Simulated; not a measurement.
**CH7BO2Si: vertical energies of changing the electron count in Python**

What does it cost to change the electron count of CH7BO2Si? A script is to give vertical energies of changing the electron count; the system is CH7BO2Si. SMILES: BOC[SiH2]O.

All numbers are computed with an electronic-structure code through its Python package. Level of theory: r2SCAN+D3(BJ)/def2-SVPD.

### Step 1. Starting point

Bond lengths: B1–O2 1.418 Å, O2–C3 1.425 Å, C3–Si4 1.909 Å, Si4–O5 1.746 Å, B1–H6 1.214 Å, B1–H7 1.197 Å, C3–H8 1.042 Å, C3–H9 1.113 Å, Si4–H10 1.518 Å, Si4–H11 1.391 Å, O5–H12 0.969 Å. Angles (14 of 17 angles, heavy atoms first): B1–O2–C3 109.2°, O2–C3–Si4 106.4°, C3–Si4–O5 107.3°, O2–B1–H6 123.6°, O2–B1–H7 121.5°, O2–C3–H8 112.9°, O2–C3–H9 107.8°, Si4–C3–H8 110.4°, Si4–C3–H9 106.2°, C3–Si4–H10 105.7°, C3–Si4–H11 111.8°, O5–Si4–H10 107.9°, O5–Si4–H11 113.2°, Si4–O5–H12 104.9°.

The script holds or builds the structure itself.

### Step 2. The script

File ch7bo2si_ip.py:

```python
"""Vertical ionisation energy of CH7BO2Si."""

import dft as az


def total_energy(molecule, charge=0, unpaired=0):
    calc = (
        molecule.calculation()
        .basis(gaussian="def2-SVPD")
        .functional("r2scan", dispersion="d3bj")
    )
    if charge:
        calc = calc.charge(charge)
    if unpaired:
        calc = calc.spin("collinear", total=unpaired)
    return calc.run(threads=1, backend="cpu").report["free_energy_ev"]


def main() -> None:
    ch7bo2si = (
        az.Crystal.molecule()
        .atom("B", (-0.51, 1.585, 1.7771))
        .atom("O", (0.1219, 0.4149, 1.2856))
        .atom("C", (-0.1619, 0.2776, -0.1044))
        .atom("Si", (0.8114, -1.2505, -0.7053))
        .atom("O", (0.4498, -1.4621, -2.3999))
        .atom("H", (0.0045, 2.6844, 1.7576))
        .atom("H", (-1.6353, 1.5632, 2.1853))
        .atom("H", (-1.1789, 0.1615, -0.3008))
        .atom("H", (0.2799, 1.1533, -0.6305))
        .atom("H", (0.2286, -2.432, 0.0483))
        .atom("H", (2.1728, -1.1314, -0.4454))
        .atom("H", (-0.5058, -1.6189, -2.4336))
    )

    # delta-SCF style differences, no relaxation
    parent = total_energy(ch7bo2si, 0, 0)
    cation = total_energy(ch7bo2si, 1, 1)
    print(f"E(N)   = {parent:.5f} eV")
    print(f"E(N-1) = {cation:.5f} eV  (1 unpaired)")
    print(f"vertical ionisation energy {cation - parent:.3f} eV")


if __name__ == "__main__":
    main()
```

### Step 3. The calls as engine input

The engine receives this input (first run):

```yaml
crystal:
  periodic: [false, false, false]
  atoms:
    - { symbol: B, position_ang: [-0.51, 1.585, 1.7771] }
    - { symbol: O, position_ang: [0.1219, 0.4149, 1.2856] }
    - { symbol: C, position_ang: [-0.1619, 0.2776, -0.1044] }
    - { symbol: Si, position_ang: [0.8114, -1.2505, -0.7053] }
    - { symbol: O, position_ang: [0.4498, -1.4621, -2.3999] }
    - { symbol: H, position_ang: [0.0045, 2.6844, 1.7576] }
    - { symbol: H, position_ang: [-1.6353, 1.5632, 2.1853] }
    - { symbol: H, position_ang: [-1.1789, 0.1615, -0.3008] }
    - { symbol: H, position_ang: [0.2799, 1.1533, -0.6305] }
    - { symbol: H, position_ang: [0.2286, -2.432, 0.0483] }
    - { symbol: H, position_ang: [2.1728, -1.1314, -0.4454] }
    - { symbol: H, position_ang: [-0.5058, -1.6189, -2.4336] }
basis:
  gaussian:
    orbitals: def2-SVPD
hamiltonian:
  xc: r2scan
  dispersion: d3bj
```

### Step 4. Launch

Launch:

```bash
> python ch7bo2si_ip.py
```

What it wrote:

```text
DeckWarning: the engine holds no damping parameters fitted to this dispersion correction and functional, so the run takes those fitted to r2scan beside the three-body term, which d3bj leaves out (hamiltonian.dispersion, under Limitations)
E(N)   = -13788.93008 eV
E(N-1) = -13779.32914 eV  (1 unpaired)
vertical ionisation energy 9.601 eV
```

(Warnings from the package without file and line.)

It took 95 s on 1 thread of Arm Neoverse V2, shared host; peak memory 0.58 GiB.

### Step 5. What changed from run to run

The engine's inputs for the other runs:

Run 2, against run 1:

```diff
@@ -21,0 +22,4 @@
+magnetization:
+  spin_polarized: true
+  initial_magnetization: 1.0
+total_charge: 1.0
```

### Step 6. The runs side by side

The 2 runs, in the order started:

```tsv
run	system	unpaired or total moment	energy (eV)	<S²>	SCF cycles	CPU time (s)
1	CH7BO2Si	not set	-13788.9301	0.00	17	11
2	CH7BO2Si, charge +1	1	-13779.3291	0.75	62	84
```

Totals carry meaning only in balanced differences at one level of theory.

### Step 7. Outcome

```
                  quantity     value
vertical ionisation energy  9.601 eV
             runs compared         2
```

In words: The ionisation energy is a difference of two total energies at the neutral geometry. At this unrelaxed geometry removing an electron costs 9.60 eV. Notes:
- The geometry is a force-field or estimated start, not a minimum of this method, and the basis set is short of its limit. All parts are taken at fixed geometry, without zero-point energy. At an unrelaxed start these energies can be a whole eV from those at the minimum, and a small affinity can change sign.
- A dispersion term here runs with damping parameters fitted for another variant or functional.
